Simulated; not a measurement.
# SrCrO3: the cost of one run

Computed with an electronic-structure code (DFT PBE+U (U_eff = 3.7 eV on Cr 3d), scalar-relativistic, plane waves, PAW, unless a step's input says otherwise).

## 1. The structure to begin with

Symmetry: Pm-3m, No. 221, cubic system. Conventional cell: a = 3.873 Å, b = 3.873 Å, c = 3.873 Å, α = 90.00°, β = 90.00°, γ = 90.00°. Sr (site symmetry m-3m) has 12 O at 2.74 Å as nearest neighbours. Around Cr (site symmetry m-3m) lie 6 O at 1.94 Å. Around O (site symmetry 4/mmm) lie 2 Cr at 1.94 Å and 4 Sr at 2.74 Å.

As a file:

```cif
data_structure
_symmetry_space_group_name_H-M 'Pm-3m'
_symmetry_Int_Tables_number 221
_cell_length_a 3.8732
_cell_length_b 3.8732
_cell_length_c 3.8732
_cell_angle_alpha 90.000
_cell_angle_beta 90.000
_cell_angle_gamma 90.000
_cell_volume 58.10
loop_
_atom_site_label
_atom_site_type_symbol
_atom_site_symmetry_multiplicity
_atom_site_Wyckoff_symbol
_atom_site_fract_x
_atom_site_fract_y
_atom_site_fract_z
_atom_site_occupancy
Sr1 Sr 1 b 0.50000 0.50000 0.50000 1
Cr1 Cr 1 a 0.00000 0.00000 0.00000 1
O1 O 3 d 0.50000 0.00000 0.00000 1
```

An earlier run at PBE+U (U_eff = 3.7 eV on Cr 3d) left this cell at 11.621 Å³/atom and 0.00 GPa (6×6×6 mesh).

## 2. Coarse mesh, to find the state of the open shells

Input file input.yaml:

```yaml
crystal:
  lattice:
    - [0.0, 3.8731616941, 3.8731616941]
    - [3.8731616941, 0.0, 3.8731616941]
    - [3.8731616941, 3.8731616941, 0.0]
  atoms:
    - { symbol: Sr, position: [0.25, 0.25, 0.25] }
    - { symbol: Cr, position: [0.0, 0.0, 0.0], spin: 2.0 }
    - { symbol: O, position: [-0.25, 0.25, 0.25] }
    - { symbol: O, position: [0.25, -0.25, 0.25] }
    - { symbol: O, position: [0.25, 0.25, -0.25] }
    - { symbol: Sr, position: [0.75, 0.75, 0.75] }
    - { symbol: Cr, position: [0.5, 0.5, 0.5], spin: 2.0 }
    - { symbol: O, position: [0.25, 0.75, 0.75] }
    - { symbol: O, position: [0.75, 0.25, 0.75] }
    - { symbol: O, position: [0.75, 0.75, 0.25] }
basis:
  ecutwfc: 420
  ecutrho_ratio: 4
kpoints:
  mp_grid: { grid: [3, 3, 3] }
hamiltonian:
  xc: pbe
  hubbard: { sites: [{ species: Cr, l: d, u_eff: 3.7 }] }
scf:
  occupations: { method: gaussian, width: 0.05 }
output:
  forces: true
  stress: true
  eigenvalues: true
  populations: true
  hubbard: { sites: [{ species: Cr, l: d }] }
magnetization:
  spin_polarized: true
```

Launch:

```console
dft run input.yaml --threads 4 --pin off --max-ram 10240MiB --backend cpu --events-out ev --progress --plain --runs-dir out
```

**Question.** How long does this run take on 4 threads of Intel Xeon 6975P-C (Granite Rapids), shared host, and how much memory does it need?

About 26 s, with a peak of 0.83 GiB.
